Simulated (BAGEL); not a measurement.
# HF/3-21G (density fitting with qzvpp-jkfit) run of C2H2ClSe− (SMILES C=C(Cl)[Se-])

Aim: the vertical ionisation energy of C2H2ClSe− at HF/3-21G (density fitting with qzvpp-jkfit), from 2 runs. 

The calculation is run with BAGEL 1.2.2.

4 further runs of the same task are left out: 4 that didn't finish.

## Step 1: Starting point

C2H2ClSe−: 6 atoms, total charge -1, spin state singlet. SMILES: `C=C(Cl)[Se-]`. The shape comes from GFN2-xTB, which is rough for such elements, and wasn't checked as a minimum.

Bond lengths: C1–C2 1.327 Å, C2–Cl3 1.745 Å, C2–Se4 1.857 Å, C1–H5 1.076 Å, C1–H6 1.078 Å. Angles: C1–C2–Cl3 117.4°, C1–C2–Se4 125.8°, Cl3–C2–Se4 116.9°, C2–C1–H5 119.5°, C2–C1–H6 122.4°, H5–C1–H6 118.1°.

## Step 2: The energy at HF/3-21G (density fitting with qzvpp-jkfit)

Contents of input.json:

```json
{ "bagel" : [

{
  "title" : "molecule",
  "basis" : "3-21g",
  "df_basis" : "qzvpp-jkfit",
  "angstrom" : "true",
  "geometry" : [
    { "atom" : "C", "xyz" : [       0.602270,       0.080310,       0.510290 ] },
    { "atom" : "C", "xyz" : [      -0.403800,      -0.058580,      -0.343140 ] },
    { "atom" : "Cl", "xyz" : [      -1.364610,       1.356570,      -0.687360 ] },
    { "atom" : "Se", "xyz" : [      -0.883550,      -1.629610,      -1.210010 ] },
    { "atom" : "H", "xyz" : [       1.216880,      -0.770130,       0.747260 ] },
    { "atom" : "H", "xyz" : [       0.832820,       1.021430,       0.982950 ] }
  ]
},

{
  "title" : "hf",
  "charge" : -1
},

{
  "title" : "print",
  "file" : "orbitals.molden",
  "orbitals" : "true"
}

]}
```

The run is started by

```sh
$ BAGEL_NUM_THREADS=1 BAGEL input.json > input.out
```

The log of the run:

```text
* using 1 threads per process

  ===============================================================
  ===============================================================

  *** Geometry ***

  { "atom" : "C", "xyz" : [      1.138125,      0.151764,      0.964308 ] },
  { "atom" : "C", "xyz" : [     -0.763071,     -0.110700,     -0.648441 ] },
  { "atom" : "Cl", "xyz" : [     -2.578739,      2.563546,     -1.298922 ] },
  { "atom" : "Se", "xyz" : [     -1.669668,     -3.079517,     -2.286588 ] },
  { "atom" : "H", "xyz" : [      2.299570,     -1.455335,      1.412117 ] },
  { "atom" : "H", "xyz" : [      1.573802,      1.930223,      1.857506 ] },

  Number of auxiliary basis functions:      580

  Since a DF basis is specified, we compute 2- and 3-index integrals:
    o Being stored without compression. Storage requirement is 0.015 GB

  Number of basis functions:       57
  Number of electrons      :       65

    * METHOD: MOLECULE                             0.29

  *** RHF ***

  === Nuclear Repulsion ===
   287.1219254891

      * DIIS with orbital gradients will be used.

  === RHF iteration (3-21g) ===
      0      -2922.17952240          0.01291874           0.08
      1      -2922.23572147          0.00580127           0.08
      2      -2922.24443160          0.00138618           0.08
      3      -2922.24549413          0.00040817           0.08
      4      -2922.24560000          0.00012575           0.08
      5      -2922.24561683          0.00003427           0.08
      6      -2922.24561841          0.00001449           0.08
      7      -2922.24561861          0.00000273           0.08
      8      -2922.24561862          0.00000076           0.08
      9      -2922.24561862          0.00000033           0.08
     10      -2922.24561862          0.00000012           0.08
     11      -2922.24561862          0.00000005           0.08
     12      -2922.24561862          0.00000001           0.08
     13      -2922.24561862          0.00000001           0.08
    * SCF iteration converged.

    * Permanent dipole moment:
           (   -0.317816,    -0.565298,    -0.428894) a.u.

    * METHOD: HF                                   1.28

    * METHOD: PRINT                                0.01

  ===============================================================
```

Wall time 1.7 s (1 thread of Arm Neoverse V1, shared host); peak memory 0.11 GiB.

## Step 3: Doublet neutral C2H2ClSe

Contents of input.json:

```json
{ "bagel": [

{
  "title": "molecule",
  "basis": "3-21g",
  "df_basis": "qzvpp-jkfit",
  "angstrom": true,
  "geometry": [
    { "atom": "C", "xyz": [    0.602270,    0.080310,    0.510290 ] },
    { "atom": "C", "xyz": [   -0.403800,   -0.058580,   -0.343140 ] },
    { "atom": "Cl", "xyz": [   -1.364610,    1.356570,   -0.687360 ] },
    { "atom": "Se", "xyz": [   -0.883550,   -1.629610,   -1.210010 ] },
    { "atom": "H", "xyz": [    1.216880,   -0.770130,    0.747260 ] },
    { "atom": "H", "xyz": [    0.832820,    1.021430,    0.982950 ] }
  ]
},
{
  "title": "uhf",
  "nopen": 1
},
{
  "title": "print",
  "file": "orbitals.molden",
  "orbitals": true
}

]}
```

The run is started by

```sh
$ BAGEL_NUM_THREADS=1 BAGEL input.json > input.out
```

The log of the run:

```text
* using 1 threads per process

  ===============================================================
  ===============================================================

  *** Geometry ***

  { "atom" : "C", "xyz" : [      1.138125,      0.151764,      0.964308 ] },
  { "atom" : "C", "xyz" : [     -0.763071,     -0.110700,     -0.648441 ] },
  { "atom" : "Cl", "xyz" : [     -2.578739,      2.563546,     -1.298922 ] },
  { "atom" : "Se", "xyz" : [     -1.669668,     -3.079517,     -2.286588 ] },
  { "atom" : "H", "xyz" : [      2.299570,     -1.455335,      1.412117 ] },
  { "atom" : "H", "xyz" : [      1.573802,      1.930223,      1.857506 ] },

  Number of auxiliary basis functions:      580

  Since a DF basis is specified, we compute 2- and 3-index integrals:
    o Being stored without compression. Storage requirement is 0.015 GB

  Number of basis functions:       57
  Number of electrons      :       65

    * METHOD: MOLECULE                             0.28

  *** Open-shell HF ***

  === Nuclear Repulsion ===
   287.1219254891

      * DIIS with orbital gradients will be used.

  === UHF iteration (3-21g) ===
      0      -2922.13433534          0.02335796           0.14
      1      -2922.19251255          0.01300630           0.14
      2      -2922.20461528          0.00728811           0.14
      3      -2922.20962571          0.00113365           0.14
      4      -2922.21133553          0.00032202           0.14
      5      -2922.21200914          0.00020446           0.14
      6      -2922.21245529          0.00016047           0.14
      7      -2922.21277031          0.00013813           0.14
      8      -2922.21341436          0.00004765           0.14
      9      -2922.21349818          0.00001279           0.14
     10      -2922.21349872          0.00000409           0.14
     11      -2922.21349877          0.00000190           0.14
     12      -2922.21349882          0.00000085           0.14
     13      -2922.21349884          0.00000047           0.13
     14      -2922.21349884          0.00000035           0.13
     15      -2922.21349884          0.00000031           0.13
     16      -2922.21349884          0.00000029           0.14
     17      -2922.21349884          0.00000022           0.14
     18      -2922.21349884          0.00000015           0.14
     19      -2922.21349884          0.00000012           0.14
     20      -2922.21349884          0.00000009           0.14
     21      -2922.21349884          0.00000004           0.14
     22      -2922.21349884          0.00000002           0.14
     23      -2922.21349884          0.00000001           0.14
    * SCF iteration converged.

    * S^2 (UHF) is 0.9463

    * Permanent dipole moment:
           (   -0.701334,     0.328764,    -0.465399) a.u.

    * METHOD: UHF                                  3.49

    * METHOD: PRINT                                0.01

  ===============================================================
```

Wall time 3.9 s (1 thread of Arm Neoverse V1, shared host); peak memory 0.11 GiB.

## Step 4: Results

At HF/3-21G (density fitting with qzvpp-jkfit):

| quantity | value |
| --- | --- |
| singlet C2H2ClSe−: total energy | -2922.24562 Eh |
| singlet C2H2ClSe−: HOMO energy | -1.96 eV |
| singlet C2H2ClSe−: LUMO energy | 9.55 eV |
| singlet C2H2ClSe−: HOMO–LUMO gap (to an unbound level, set by the basis) | 11.51 eV |
| doublet neutral C2H2ClSe: total energy | -2922.21350 Eh |
| doublet neutral C2H2ClSe: dipole moment | 2.30 D |
| doublet neutral C2H2ClSe: ⟨S²⟩ | 0.946 |
| vertical detachment energy (to the doublet neutral) | 0.874 eV |

In words: Removing an electron at fixed nuclei costs 0.87 eV (84.3 kJ/mol). The negative HOMO energy of the first species, 1.96 eV, lies 1.09 eV above that difference. ⟨S²⟩ (doublet neutral C2H2ClSe) is 0.95 where a pure doublet has 0.75: the reference is spin-contaminated.
